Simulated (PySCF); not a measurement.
# CH7GeNSi2: runs on many settings

Aim: see how CH7GeNSi2 (`N#C[Si@H]([SiH3])[GeH3]`) answers to the choice of functional, basis, grid and SCF options.

Programs: PySCF 2.14.0, with density-fitted response routines of our own. Each step states its level of theory. These are calculated values for one molecule, in the gas phase or a continuum, unless marked as measured. Atoms are numbered from 0 throughout.

## 1. Starting geometry

12 atoms, charge 0, multiplicity 1; geometry from: GFN2-xTB.

Bonds of the start (Å): N0–C1 1.15, C1–Si2 1.87, Si2–Si3 2.33, Si2–Ge4 2.35, Si2–H5 1.47, Si3–H6 1.47, Si3–H7 1.46, Si3–H8 1.46, Ge4–H9 1.50, Ge4–H10 1.50, Ge4–H11 1.50.

## 2. Excited states and response: PBE0/def2-SVPD

The job: settings as JSON, then the geometry in Å.

```
{"job": {"kind": "uv", "xc": "PBE0", "basis": "def2-SVPD", "nstates": 6, "ntriplets": 5, "tda": false, "scf": {"aux": "def2-universal-jkfit"}}, "charge": 0, "multiplicity": 1}
N      0.160488     3.176694    -0.687281
C      0.113112     2.145595    -0.187927
Si     0.051197     0.441481     0.576743
Si     1.983536    -0.720586    -0.002680
Ge    -1.965556    -0.495601    -0.187834
H     -0.090365     0.765223     2.006673
H      1.941004    -2.058393     0.595446
H      3.187000    -0.045441     0.480663
H      2.091020    -0.881055    -1.453941
H     -2.208553    -1.869112     0.369981
H     -2.035646    -0.706149    -1.670260
H     -3.226039     0.246658     0.134391
```

Level: TDDFT PBE0/def2-SVPD, vertical, gas phase, core orbitals frozen in the response.

On the command line:

```sh
$ OMP_NUM_THREADS=1 python probes_run.py task.json out
```

The driver reads the jobs from task.json and runs them one after another.

Output:

```text
final grid: 96696 points
cycle   1  E = -2751.8593578171  dE = -4.328e-01  |g| = 4.775e-01  |ddm| = 4.051e+00
cycle   2  E = -2751.7452787048  dE =  1.141e-01  |g| = 8.458e-01  |ddm| = 1.312e+00
cycle   3  E = -2751.8956403115  dE = -1.504e-01  |g| = 2.050e-01  |ddm| = 9.629e-01
cycle   4  E = -2751.9037806294  dE = -8.140e-03  |g| = 2.516e-02  |ddm| = 1.849e-01
cycle   5  E = -2751.9038996789  dE = -1.190e-04  |g| = 3.932e-03  |ddm| = 3.660e-02
cycle   6  E = -2751.9039053421  dE = -5.663e-06  |g| = 8.231e-04  |ddm| = 9.708e-03
cycle   7  E = -2751.9039055808  dE = -2.387e-07  |g| = 2.155e-04  |ddm| = 1.945e-03
cycle   8  E = -2751.9039055970  dE = -1.618e-08  |g| = 5.281e-05  |ddm| = 4.189e-04
cycle   9  E = -2751.9039055979  dE = -9.491e-10  |g| = 1.299e-05  |ddm| = 1.264e-04
converged SCF energy = -2751.9039055979

Static polarisability (au): isotropic 106.173, principal 87.026 111.165 120.328

Singlet excitations
state   eV       nm        f      main configurations
  1   6.4431    192.4   0.00507   H->L+1 0.90
  2   6.7403    183.9   0.17485   H->L 0.65, H-1->L+2 0.12
  3   6.8290    181.6   0.05834   H->L+2 0.64, H-1->L+1 0.12
  4   7.0411    176.1   0.14485   H-1->L 0.40, H->L 0.14, H-1->L+2 0.12
  5   7.1477    173.5   0.00043   H->L+3 0.70, H->L+4 0.08
  6   7.2712    170.5   0.06144   H-1->L+2 0.40, H-1->L 0.40

Triplet excitations (Tamm-Dancoff, eV): 5.6462 5.8381 5.9249 6.1304 6.3686
```

Wall time 40 s (1 thread of Arm Neoverse N1, shared host); peak memory 0.68 GiB.

Frontier orbitals and where they lie:

```
orbital     eV                         atoms
 HOMO−3  -9.93  Ge4 32 %, H11 20 %, H10 15 %
 HOMO−2  -9.80   Ge4 37 %, H9 25 %, H10 13 %
 HOMO−1  -9.29    Si2 20 %, N0 16 %, C1 13 %
   HOMO  -8.68  Si2 25 %, Ge4 21 %, Si3 15 %
   LUMO  -0.97  Si2 24 %, Ge4 21 %, Si3 17 %
 LUMO+1  -0.85   Si2 30 %, Si3 16 %, C1 15 %
 LUMO+2  -0.73    Si2 21 %, C1 17 %, N0 16 %
```

With each of the 6 states as a Gaussian band of 0.4 eV half-width at 1/e, the curve within the window shown has maxima at 180 nm (ε 15,000) L/(mol cm). Beyond the last state computed it falls off for lack of states. The curve at chosen wavelengths:

| nm | ε (L/mol/cm) |
| --- | --- |
| 164 | 2606 |
| 166 | 4064 |
| 168 | 5853 |
| 170 | 7853 |
| 172 | 9894 |
| 174 | 11773 |
| 176 | 13292 |
| 177 | 13861 |
| 179 | 14537 |
| 181 | 14540 |
| 183 | 13881 |
| 185 | 12654 |
| 187 | 11024 |
| 189 | 9185 |
| 191 | 7328 |
| 193 | 5607 |
| 195 | 4122 |
| 197 | 2918 |
| 199 | 1994 |
| 200 | 1627 |
| 202 | 1059 |
| 204 | 669 |
| 206 | 412 |
| 208 | 247 |
| 210 | 145 |
| 212 | 84 |

Ground-state properties from the same run:

```
           property  computed
  dipole moment (D)      3.80
polarisability (Å³)     15.73
 HOMO–LUMO gap (eV)      7.70
      −ε(HOMO) (eV)      8.68
```

## 3. NMR shieldings: PBE0/pcSseg-1 in tetrahydrofuran

Settings changed since step 2:

```diff
@@ -1,2 +1,2 @@
-{"job": {"kind": "uv", "xc": "PBE0", "basis": "def2-SVPD", "nstates": 6, "ntriplets": 5, "tda": false, "scf": {"aux": "def2-universal-jkfit"}}, "charge": 0, "multiplicity": 1}
+{"job": {"kind": "nmr", "xc": "PBE0", "basis": "pcSseg-1", "solvent": "tetrahydrofuran", "pop": true, "grid": 1, "scf": {"conv": 1e-06}}, "charge": 0, "multiplicity": 1}
 N      0.160488     3.176694    -0.687281
```

Method: GIAO PBE0/pcSseg-1 NMR shielding, non-relativistic, IEF-PCM tetrahydrofuran.

Output:

```text
final grid: 47848 points
cycle   1  E = -2752.1062108810  dE = -4.957e-01  |g| = 8.812e-01  |ddm| = 3.257e+00
cycle   2  E = -2752.0277873824  dE =  7.842e-02  |g| = 1.013e+00  |ddm| = 9.638e-01
cycle   3  E = -2752.1461411458  dE = -1.184e-01  |g| = 3.264e-01  |ddm| = 7.058e-01
cycle   4  E = -2752.1682704320  dE = -2.213e-02  |g| = 6.975e-02  |ddm| = 1.968e-01
cycle   5  E = -2752.1689814550  dE = -7.110e-04  |g| = 7.573e-03  |ddm| = 4.473e-02
cycle   6  E = -2752.1689920752  dE = -1.062e-05  |g| = 2.005e-03  |ddm| = 9.949e-03
cycle   7  E = -2752.1689932224  dE = -1.147e-06  |g| = 4.009e-04  |ddm| = 2.749e-03
cycle   8  E = -2752.1689932699  dE = -4.747e-08  |g| = 7.271e-05  |ddm| = 5.525e-04
converged SCF energy = -2752.1689932699

GIAO shielding tensors (ppm)
atom      isotropic    diamagn.    paramagn.     s11        s22        s33       span
  0 N      -84.168     339.520    -423.688   -275.400   -271.214    294.111    569.512
  1 C       58.442     262.353    -203.911    -59.905    -55.468    290.699    350.604
  2 Si     452.024     879.979    -427.955    427.018    462.827    466.226     39.208
  3 Si     457.716     879.210    -421.494    448.642    454.048    470.458     21.816
  4 Ge    1684.552    2757.334   -1072.781   1645.759   1673.987   1733.911     88.152
  5 H       27.162      27.591      -0.429     23.932     24.727     32.827      8.895
  6 H       28.048      28.387      -0.339     24.328     26.157     33.660      9.333
  7 H       27.826      27.966      -0.141     24.136     25.450     33.891      9.755
  8 H       27.894      28.681      -0.787     24.434     26.196     33.052      8.617
  9 H       28.445      29.430      -0.985     21.714     22.951     40.671     18.957
 10 H       28.328      29.811      -1.484     21.774     23.038     40.171     18.397
 11 H       28.148      29.060      -0.912     21.439     22.437     40.568     19.129
```

Run time: 23 s. Hardware: 1 thread of Arm Neoverse N1, shared host; peak memory 0.94 GiB.

Shifts follow as δ = σ(reference) − σ, with reference shieldings (ppm) from runs at the same level and on the same kind of geometry: 1H TMS 31.70, 13C TMS 187.7, 29Si TMS 349.0, 15N NH3 270.1. The references are single molecules in the same continuum, so shifts against H2O, NH3, PH3, H3PO4 or CFCl3 are not on the usual liquid scales and can be off by tens of ppm. Atoms listed in one row are averaged.

```
       atoms                                environment  σ (ppm)  δ (ppm)
          C1                             nitrile carbon     58.4    129.3
          H5  hydrogen on a silicon bonded to C, Ge, Si    27.16     4.53
  H6, H7, H8         hydrogen on a silicon bonded to Si    27.92     3.77
H9, H10, H11       hydrogen on a germanium bonded to Si    28.31     3.39
          N0                           nitrile nitrogen    -84.2    354.3
         Si2             silicon bonded to C, Ge, Si, H    452.0   -103.1
         Si3                  silicon bonded to Si, 3 H    457.7   -108.8
         Ge4                germanium bonded to Si, 3 H     1685        –
```

Charges from the same density, by scheme (e):

```
atoms  Mulliken    IAO  Hirshfeld  ESP fit
   N0     -0.27  -0.26      -0.25    -0.48
   C1     -0.17  -0.11      -0.03     0.25
  Si2      0.36   0.32       0.24     0.13
  Si3      0.27   0.33       0.25     0.28
  Ge4     -0.13   0.21       0.22     0.15
```

Mayer bond orders: N0–C1 2.94, C1–Si2 0.79, Si2–Si3 0.90, Si2–Ge4 0.89.

## 4. Indirect couplings: BHandHLYP/pcSseg-0

Settings changed since step 3:

```diff
@@ -1,2 +1,2 @@
-{"job": {"kind": "nmr", "xc": "PBE0", "basis": "pcSseg-1", "solvent": "tetrahydrofuran", "pop": true, "grid": 1, "scf": {"conv": 1e-06}}, "charge": 0, "multiplicity": 1}
+{"job": {"kind": "j", "xc": "BHandHLYP", "basis": "pcSseg-0", "scf": {"damp": 0.1}}, "charge": 0, "multiplicity": 1}
 N      0.160488     3.176694    -0.687281
```

Level: BHandHLYP/pcSseg-0 indirect spin-spin coupling, non-relativistic, gas phase.

Output:

```text
damping 0.10 in the first 6 cycles
final grid: 96696 points
cycle   1  E = -2749.5488730926  dE = -8.939e-01  |g| = 4.093e-01  |ddm| = 3.560e+00
cycle   2  E = -2749.5256122629  dE =  2.326e-02  |g| = 5.806e-01  |ddm| = 1.152e+00
cycle   3  E = -2749.4352182401  dE =  9.039e-02  |g| = 8.817e-01  |ddm| = 1.284e+00
cycle   4  E = -2749.2416768264  dE =  1.935e-01  |g| = 1.254e+00  |ddm| = 1.950e+00
cycle   5  E = -2748.8959033990  dE =  3.458e-01  |g| = 1.786e+00  |ddm| = 2.656e+00
cycle   6  E = -2745.6650091919  dE =  3.231e+00  |g| = 3.210e+00  |ddm| = 8.706e+00
cycle   7  E = -2739.9895347188  dE =  5.675e+00  |g| = 4.926e+00  |ddm| = 1.361e+01
cycle   8  E = -2749.3999032778  dE = -9.410e+00  |g| = 9.053e-01  |ddm| = 1.043e+01
cycle   9  E = -2749.5512539430  dE = -1.514e-01  |g| = 4.363e-01  |ddm| = 5.780e-01
cycle  10  E = -2749.5975120056  dE = -4.626e-02  |g| = 1.107e-01  |ddm| = 5.104e-01
cycle  11  E = -2749.6005077204  dE = -2.996e-03  |g| = 3.718e-02  |ddm| = 1.364e-01
cycle  12  E = -2749.6007876300  dE = -2.799e-04  |g| = 4.996e-03  |ddm| = 4.601e-02
cycle  13  E = -2749.6007934112  dE = -5.781e-06  |g| = 7.525e-04  |ddm| = 8.481e-03
cycle  14  E = -2749.6007935816  dE = -1.704e-07  |g| = 1.184e-04  |ddm| = 1.676e-03
cycle  15  E = -2749.6007935867  dE = -5.153e-09  |g| = 2.660e-05  |ddm| = 2.518e-04
cycle  16  E = -2749.6007935870  dE = -3.029e-10  |g| = 3.820e-06  |ddm| = 7.704e-05
converged SCF energy = -2749.6007935870

Indirect spin-spin couplings (Hz)
  i      j    bonds     total        FC       PSO       DSO        SD
  0 N    1 C    1    -65.212   -58.297     0.519    -0.025    -7.409
  0 N    2 Si   2    -10.480   -10.096    -0.579    -0.026     0.220
  0 N    3 Si   3      3.556     3.507    -0.058    -0.012     0.118
  0 N    5 H    3     -3.553    -3.657    -0.068     0.110     0.063
  0 N    6 H    4     -0.403    -0.509    -0.018     0.117     0.007
  0 N    7 H    4      0.214     0.153     0.045     0.032    -0.016
  0 N    8 H    4      0.226     0.168     0.046     0.030    -0.017
  0 N    9 H    4     -0.637    -0.818    -0.026     0.204     0.003
  0 N   10 H    4      0.196     0.126     0.048     0.040    -0.019
  0 N   11 H    4      0.191     0.119     0.052     0.039    -0.019
  1 C    2 Si   1   -101.346  -101.975     1.565    -0.152    -0.784
  1 C    3 Si   2      3.013     2.839     0.002    -0.016     0.189
  1 C    5 H    2     -7.783    -7.851    -0.059     0.127         -
  1 C    6 H    3     10.208    10.441     0.023    -0.257         -
  1 C    7 H    3      0.374     0.322    -0.021     0.073         -
  1 C    8 H    3      0.016    -0.037    -0.026     0.078         -
  1 C    9 H    3     10.584    11.093     0.070    -0.578         -
  1 C   10 H    3     -0.212    -0.176    -0.012    -0.024         -
  1 C   11 H    3      0.188     0.212    -0.009    -0.015         -
  2 Si   3 Si   1    209.792   208.221    -1.515     0.056     3.030
  2 Si   5 H    1   -317.770  -317.861     0.177    -0.497     0.411
  2 Si   6 H    2    -12.754   -12.742     0.039     0.022    -0.074
  2 Si   7 H    2      1.085     1.045     0.039     0.053    -0.053
  2 Si   8 H    2     -0.875    -0.898     0.039     0.040    -0.056
  2 Si   9 H    2    -20.097   -20.350    -0.018     0.347    -0.076
  2 Si  10 H    2     -7.548    -7.844    -0.034     0.388    -0.058
  2 Si  11 H    2     -4.049    -4.426    -0.010     0.430    -0.043
  3 Si   5 H    2     -2.057    -2.059    -0.045     0.118    -0.071
  3 Si   6 H    1   -280.458  -280.344    -0.195    -0.253     0.334
  3 Si   7 H    1   -303.474  -303.465    -0.086    -0.240     0.317
  3 Si   8 H    1   -301.742  -301.697    -0.115    -0.255     0.326
  3 Si   9 H    3      1.214     1.141    -0.017     0.055     0.034
  3 Si  10 H    3      0.596     0.532    -0.019     0.050     0.033
  3 Si  11 H    3    -14.784   -15.118    -0.060     0.391     0.003
  5 H    6 H    3     -0.957    -0.690     0.058    -0.325         -
  5 H    7 H    3      0.356     0.531     0.032    -0.207         -
  5 H    8 H    3     10.457    11.935     0.234    -1.712         -
  5 H    9 H    3     -1.534    -0.837     0.114    -0.812         -
  5 H   10 H    3      9.572    12.218     0.423    -3.069         -
  5 H   11 H    3     -0.130     0.346     0.067    -0.544         -
  6 H    7 H    2     -8.547    -7.045     0.223    -1.725         -
  6 H    8 H    2     -9.124    -7.689     0.210    -1.644         -
  6 H    9 H    4      0.596     0.042    -0.103     0.657         -
  6 H   10 H    4     -0.212     0.191     0.069    -0.472         -
  6 H   11 H    4     -1.998    -0.534     0.253    -1.717         -
  7 H    8 H    2     -7.695    -6.163     0.217    -1.749         -
  7 H    9 H    4     -1.225    -0.367     0.154    -1.012         -
  7 H   10 H    4     -1.148    -0.294     0.157    -1.012         -
  7 H   11 H    4      2.731     3.981     0.238    -1.488         -
  8 H    9 H    4     -0.196     0.217     0.071    -0.483         -
  8 H   10 H    4      0.450    -0.139    -0.116     0.704         -
  8 H   11 H    4     -1.934    -0.469     0.257    -1.722         -
  9 H   10 H    2    -10.204    -7.259     0.416    -3.361         -
  9 H   11 H    2     -9.005    -5.974     0.432    -3.463         -
 10 H   11 H    2     -7.934    -4.835     0.433    -3.532         -
```

Wall time 25 s (1 thread of Arm Neoverse N1, shared host); peak memory 0.58 GiB.

This basis has no tight s functions, so the Fermi-contact terms are rough.

A choice of the couplings up to four bonds, sorted by the number of bonds, with means over like pairs; isotopes 13C, 1H, 15N, 29Si:

```
   pair  bonds  J (Hz)  Fermi contact (Hz)
 Si2–H5      1  -317.8              -317.9
 Si3–H6      1  -295.2              -295.2
Si2–Si3      1   209.8               208.2
 C1–Si2      1  -101.3              -102.0
  N0–C1      1   -65.2               -58.3
 Si2–H9      2   -10.6               -10.9
 N0–Si2      2   -10.5               -10.1
 H9–H10      2    -9.0                -6.0
  H6–H7      2    -8.5                -7.0
  C1–H5      2    -7.8                -7.9
 Si2–H6      2    -4.2                -4.2
 C1–Si3      2     3.0                 2.8
 Si3–H5      2    -2.1                -2.1
 Si3–H9      3    -4.3                -4.5
 N0–Si3      3     3.6                 3.5
  N0–H5      3    -3.6                -3.7
  C1–H6      3     3.5                 3.6
  C1–H9      3     3.5                 3.7
  H5–H6      3     3.3                 3.9
  H5–H9      3     2.6                 3.9
```

Means hide unlike values in this fixed geometry: Si2–H9 from -20.1 to -4.0 Hz; Si2–H6 from -12.8 to 1.1 Hz; Si3–H9 from -14.8 to 1.2 Hz. They hold only if the pairs exchange fast.

The spin-dipole term was solved for some atoms only; pairs without it lack that part.

The response was solved for the nuclei of C, H, N, Si alone, so couplings that need other nuclei can be missing.

Quadrupole couplings from the field gradients of the same density:

```
atom  isotope  eQq/h (MHz)     η
 Ge4     73Ge        -23.2  0.22
  N0      14N       -5.748  0.01
```

Joined with the shifts from before (PBE0/pcSseg-1, unscaled), the couplings predict the line list below for 400 MHz.

1H NMR δ 4.53 (sept, J = 3.0 Hz, 1H), 3.77 (d, J = 3.3 Hz, 3H), 3.39 (d, J = 2.6 Hz, 3H).

(Continued in part 2 of 2.)
